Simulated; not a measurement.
Write a Python script for the Python package of the program (0.2.0) that makes energies of removing a hydrogen of C2H7BO2, SMILES OBCCO. Level of theory (for the species named): B3LYP, cc-pVDZ basis, multiplicity 1, D4 dispersion.

```yaml
atoms:
  - { symbol: O, position_ang: [-2.1483, 1.2777, -0.1744] }
  - { symbol: B, position_ang: [-1.5025, 0.0796, 0.1411] }
  - { symbol: C, position_ang: [-0.1624, -0.2834, -0.6006] }
  - { symbol: C, position_ang: [1.0866, -0.4045, 0.4186] }
  - { symbol: O, position_ang: [2.2017, -0.7724, -0.2533] }
  - { symbol: H, position_ang: [-1.8320, 2.0060, 0.4468] }
  - { symbol: H, position_ang: [-1.9287, -0.6516, 0.9495] }
  - { symbol: H, position_ang: [-0.2230, -1.2284, -1.1352] }
  - { symbol: H, position_ang: [0.1164, 0.5267, -1.2823] }
  - { symbol: H, position_ang: [0.7752, -1.2119, 1.1816] }
  - { symbol: H, position_ang: [1.1405, 0.5399, 1.0021] }
  - { symbol: H, position_ang: [2.5533, 0.0671, -0.6599] }
```

`bde_c2h7bo2.py`
```python
'''X-H bond energies and deprotonation of C2H7BO2 without relaxation.'''

import dft as az


def single_point(molecule, charge=0, unpaired=0):
    calc = (
        molecule.calculation()
        .basis(gaussian='cc-pVDZ')
        .functional('b3lyp', dispersion='d4')
        .scf(lower_state_search='light')
    )
    if charge:
        calc = calc.charge(charge)
    if unpaired:
        calc = calc.spin('collinear', total=unpaired)
    return calc.run(threads=1).report['free_energy_ev']

GEOMETRY = '''
O    -2.14830    1.27770   -0.17440
B    -1.50250    0.07960    0.14110
C    -0.16240   -0.28340   -0.60060
C     1.08660   -0.40450    0.41860
O     2.20170   -0.77240   -0.25330
H    -1.83200    2.00600    0.44680
H    -1.92870   -0.65160    0.94950
H    -0.22300   -1.22840   -1.13520
H     0.11640    0.52670   -1.28230
H     0.77520   -1.21190    1.18160
H     1.14050    0.53990    1.00210
H     2.55330    0.06710   -0.65990
'''

def without(molecule, index):
    rest = az.Crystal.molecule()
    for i, site in enumerate(molecule.cartesian_sites):
        if i != index:
            rest = rest.atom(site.symbol, site.position_ang)
    return rest

geometry = az.Crystal.molecule()
for line in GEOMETRY.strip().splitlines():
    symbol, *xyz = line.split()
    geometry = geometry.atom(symbol, [float(v) for v in xyz])

whole = single_point(geometry, 0)
hydrogen = single_point(az.Crystal.molecule().atom('H', (0, 0, 0)), 0, 1)
print(f'E(molecule) = {whole:.5f} eV, E(H) = {hydrogen:.5f} eV')
for index in [5, 6, 8]:
    radical = single_point(without(geometry, index), 0, 1)
    print(f'H{index}: homolysis {96.485332 * (radical + hydrogen - whole):.1f} kJ/mol')
    anion = single_point(without(geometry, index), -1)
    print(f'H{index}: loss of a proton {96.485332 * (anion - whole):.1f} kJ/mol')
```

```console
$ python bde_c2h7bo2.py
E(molecule) = -6959.26687 eV, E(H) = -13.63992 eV
H5: homolysis 372.1 kJ/mol
H5: loss of a proton 1519.9 kJ/mol
H6: homolysis 437.6 kJ/mol
H6: loss of a proton 1839.6 kJ/mol
H8: homolysis 462.8 kJ/mol
H8: loss of a proton 1811.1 kJ/mol
```

Notes:
- The settings weren't tested for convergence.
- The geometry is a force-field or estimated start, not a minimum of this method, and the basis set is short of its limit. All parts are taken at fixed geometry, without zero-point energy.
- b3lyp holds the VWN-RPA fit, as in Gaussian; the form of ORCA and Turbomole is b3lyp5.
- Anions want diffuse functions, which this basis lacks.
- Wall time of the script: 30 s on 1 thread of Arm Neoverse V1 (shared host), peak memory 0.31 GiB.

(Lines on the test bed's own set-up are left out of the output.)
